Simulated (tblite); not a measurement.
# C2H6F2Sn (SMILES C[CH2][SnH]([F])[F]): GFN1-xTB

What is the energy difference between two shapes of C2H6F2Sn at GFN1-xTB? Input form: a Python script.

Program for the calculation: tblite 0.8.0.

19 further runs of the same task are left out: 19 set aside as unsound or not needed.

## Step 1: The molecule

C2H6F2Sn has 11 atoms, charge 0, and is taken as a singlet. As SMILES, `C[CH2][SnH]([F])[F]`. The shape was relaxed beforehand at GFN1-xTB. This is one conformer, not always the lowest.

Bond lengths: C1–C2 1.510 Å, C2–Sn3 2.150 Å, Sn3–F4 1.912 Å, Sn3–F5 1.912 Å, C1–H6 1.088 Å, C1–H7 1.093 Å, C1–H8 1.088 Å, C2–H9 1.084 Å, C2–H10 1.084 Å, Sn3–H11 1.693 Å. Some angles: C1–C2–Sn3 109.2°, C2–Sn3–F4 104.0°, C2–Sn3–F5 104.0°, F4–Sn3–F5 106.4°, C1–C2–H9 112.5°, C1–C2–H10 112.5°, Sn3–C2–H9 106.4°, Sn3–C2–H10 106.4°, C2–C1–H6 110.9°, C2–C1–H7 109.1°.

## Step 2: Vibrational wavenumbers at GFN1-xTB

Contents of start.xyz:

```xyz
11

C     -1.399124     0.363108     0.130528
C     -0.470058    -0.796559    -0.136026
Sn     1.562663    -0.099497    -0.078490
F      1.601495     1.317638    -1.361002
F      1.720463     0.723080     1.639945
H     -1.276928     1.138769    -0.622675
H     -2.431933     0.007266     0.100909
H     -1.208306     0.795327     1.110668
H     -0.548269    -1.571971     0.617075
H     -0.617078    -1.227995    -1.119281
H      3.132576    -0.706264    -0.260950
```

Contents of calc.py:

```python
"""GFN1-xTB harmonic vibrations"""
import json
import numpy as np
from tblite.interface import Calculator
from tblite.interface import symbols_to_numbers
from ase.data import atomic_masses

symbols = list(map(str, np.loadtxt("start.xyz", skiprows=2, usecols=0, dtype=str, ndmin=1)))
numbers = np.array(symbols_to_numbers(symbols))
positions = np.loadtxt("start.xyz", skiprows=2, usecols=(1, 2, 3), ndmin=2) / 0.529177210903

calc = Calculator("GFN1-xTB", numbers, positions, charge=0, uhf=0)
calc.set("verbosity", 0)
calc.set("accuracy", 0.01)
sp = calc.singlepoint()
h = 0.005  # bohr
n = positions.size
H, D = np.zeros((n, n)), np.zeros((n, 3))
for a in range(n):
    g, d = [], []
    for sign in (1, -1):
        x = positions.ravel().copy()
        x[a] += sign * h
        calc.update(x.reshape(-1, 3))
        y = calc.singlepoint()
        g.append(y.get('gradient').ravel())
        d.append(y.get('dipole'))
    H[a], D[a] = (g[0] - g[1]) / (2 * h), (d[0] - d[1]) / (2 * h)
mass = np.repeat(atomic_masses[numbers], 3)
H = (H + H.T) / 2 / np.sqrt(np.outer(mass, mass))
# project out translations and rotations
com = positions - atomic_masses[numbers] @ positions / atomic_masses[numbers].sum()
T = [np.tile(v, len(numbers)) for v in np.eye(3)] + [np.cross(com, v).ravel() for v in np.eye(3)]
U, sv, _ = np.linalg.svd((np.array(T) * np.sqrt(mass)).T)
Q = U[:, (sv > 1e-3 * sv.max()).sum():]
w, V = np.linalg.eigh(Q.T @ H @ Q)
freq = np.sign(w) * np.sqrt(np.abs(w)) * 5140.487
inten = (((Q @ V).T / np.sqrt(mass)) @ D) ** 2
inten = inten.sum(axis=1) * 974.88
print(f"E = {sp.get('energy'):.8f} Eh, max gradient {np.abs(sp.get('gradient')).max():.2e} Eh/bohr")
print("mode   frequency/cm^-1   IR/(km/mol)")
for i, (v, s) in enumerate(zip(freq, inten), 1):
    print(f"{i:4d} {v:14.2f} {s:14.3f}")
zpe = freq[freq > 0].sum() / 2 / 219474.63
print(f"imaginary modes: {(freq < -10).sum()}, zero-point energy {zpe:.6f} Eh = {zpe * 627.5095:.4f} kcal/mol")
out = {k: np.asarray(sp.get(k)).tolist() for k in ("energy", "gradient", "charges", "dipole", "orbital-energies", "orbital-occupations")}
out.update(symbols=symbols, positions=(positions * 0.529177210903).tolist(), frequencies=freq.tolist(), intensities=inten.tolist(), zpe=zpe)
json.dump(out, open("results.json", "w"))
```

The run is started by

```sh
$ python calc.py
```

Standard output:

```text
E = -20.26049246 Eh, max gradient 1.80e-05 Eh/bohr
mode   frequency/cm^-1   IR/(km/mol)
   1          12.85          0.200
   2          85.47         19.542
   3          99.47          0.582
   4         108.84         17.288
   5         211.93          0.496
   6         231.20         20.570
   7         404.95         66.640
   8         450.02          6.855
   9         450.23         16.247
  10         470.60        135.904
  11         512.52        107.297
  12         682.77         51.786
  13         933.53          0.898
  14         969.58         15.023
  15        1078.19          2.719
  16        1168.39         98.662
  17        1204.69          3.240
  18        1387.16         15.842
  19        1417.22          4.771
  20        1459.59         10.097
  21        1466.35         11.082
  22        1754.91        783.378
  23        3025.05         15.266
  24        3077.66          1.144
  25        3086.37         21.877
  26        3100.97          1.436
  27        3119.20         13.034
imaginary modes: 0, zero-point energy 0.072832 Eh = 45.7030 kcal/mol
```

It took 1.6 s on 1 thread of Intel Xeon at 2.50GHz (Skylake/Cascade Lake), shared host.

## Step 3: The distorted shape: energy and forces at GFN1-xTB

Contents of calc.py:

```python
"""GFN1-xTB energy and gradient"""
import json
import numpy as np
from tblite.interface import Calculator

symbols = ["C", "C", "Sn", "F", "F", "H", "H", "H", "H", "H", "H"]
numbers = np.array([6, 6, 50, 9, 9, 1, 1, 1, 1, 1, 1])
positions = np.array([  # bohr
    [-2.964304, 0.970801, 0.315705],
    [-0.790472, -1.459247, -0.251712],
    [2.982933, -0.090329, -0.130013],
    [3.116347, 2.672262, -2.476108],
    [3.337067, 1.573008, 3.073073],
    [-2.809157, 2.470677, -1.091952],
    [-4.895226, 0.240044, 0.246919],
    [-2.680467, 1.823446, 2.172550],
    [-0.935414, -2.965169, 1.152922],
    [-1.064483, -2.319072, -2.108556],
    [5.692800, -1.756500, -0.567674],
])

calculator = Calculator("GFN1-xTB", numbers, positions, charge=0, uhf=0)
calculator.set("verbosity", 0)
calculator.set("accuracy", 0.1)
calculator.add("spin-polarization", 1.0)
result = calculator.singlepoint()

print(f"total energy: {result.get('energy') * 27.211386:.8f} eV")
eps = np.atleast_2d(result.get("orbital-energies")) * 27.211386
occ = np.atleast_2d(result.get("orbital-occupations"))
filled = occ.sum(axis=0) if eps.shape[0] == 1 else occ[0]
homo = np.nonzero(filled > 0.5)[0].max()
print("  MO   occupation   energy/eV")
for i in range(max(0, homo - 4), min(eps.shape[1], homo + 5)):
    print(f"{i + 1:4d} {filled[i]:10.4f} {eps[0, i]:12.4f}")
mu = result.get("dipole") * 2.541746
print(f"|mu|: {np.linalg.norm(mu):.4f} D, components " + " ".join(f"{c:.4f}" for c in mu))
q = result.get("charges")
g = result.get("gradient")
print("atom     charge      dE/dx        dE/dy        dE/dz   (Eh/bohr)")
for i, s in enumerate(symbols):
    print(f"{s:<2}{i + 1:<3} {q[i]:9.4f} {g[i, 0]:12.7f} {g[i, 1]:12.7f} {g[i, 2]:12.7f}")
print(f"gradient norm {np.linalg.norm(g):.6f} Eh/bohr")
out = {k: np.asarray(result.get(k)).tolist() for k in ("energy", "gradient", "charges", "dipole", "orbital-energies", "orbital-occupations")}
out.update(symbols=symbols, positions=(positions * 0.529177210903).tolist())
json.dump(out, open("results.json", "w"))
```

The run is started by

```sh
$ python calc.py
```

Standard output:

```text
total energy: -550.65207618 eV
  MO   occupation   energy/eV
  12     1.0000     -13.8102
  13     1.0000     -13.5695
  14     1.0000     -13.4440
  15     1.0000     -13.4152
  16     1.0000     -12.7584
  17     0.0000      -7.7489
  18     0.0000      -5.4390
  19     0.0000      -5.0826
  20     0.0000      -4.1079
|mu|: 5.9738 D, components -2.1033 -5.5001 -1.0053
atom     charge      dE/dx        dE/dy        dE/dz   (Eh/bohr)
C 1     -0.0722   -0.0358535    0.0415893    0.0096413
C 2     -0.0429    0.0497600   -0.0429021   -0.0104406
Sn3      0.4921    0.0005914   -0.0037435   -0.0007358
F 4     -0.3375   -0.0010560    0.0037849   -0.0016626
F 5     -0.3374   -0.0008691    0.0028356    0.0030223
H 6      0.0504   -0.0056960    0.0069222    0.0006537
H 7      0.0371   -0.0061238    0.0057270    0.0013758
H 8      0.0504   -0.0056197    0.0065693    0.0024831
H 9      0.0424    0.0022144   -0.0089765    0.0009954
H 10     0.0424    0.0019928   -0.0079004   -0.0045331
H 11     0.0753    0.0006595   -0.0039058   -0.0007996
gradient norm 0.089490 Eh/bohr
```

Wall time 0.22 s (1 thread of Intel Xeon at 2.50GHz (Skylake/Cascade Lake), shared host).

## Step 4: Outcome

Level: GFN1-xTB.

```
                                 quantity         value
                first shape: total energy  -20.26049 Eh
               first shape: dipole moment        5.96 D
                 first shape: HOMO energy     -12.58 eV
                 first shape: LUMO energy      -7.92 eV
               first shape: HOMO–LUMO gap       4.66 eV
    first shape: largest force on an atom    0.001 eV/Å
  first shape: lowest harmonic wavenumber       13 cm⁻¹
 first shape: highest harmonic wavenumber     3119 cm⁻¹
           first shape: zero-point energy  191.2 kJ/mol
            distorted shape: total energy  -20.23609 Eh
           distorted shape: dipole moment        5.97 D
             distorted shape: HOMO energy     -12.76 eV
             distorted shape: LUMO energy      -7.75 eV
           distorted shape: HOMO–LUMO gap       5.01 eV
distorted shape: largest force on an atom    3.421 eV/Å
   energy change with the atoms displaced      0.664 eV
```

**Reading.** With the atoms displaced the energy rises by 0.66 eV (15.3 kcal/mol). All 27 modes (first shape) are real, though the softest (13 cm⁻¹) is within numerical noise.
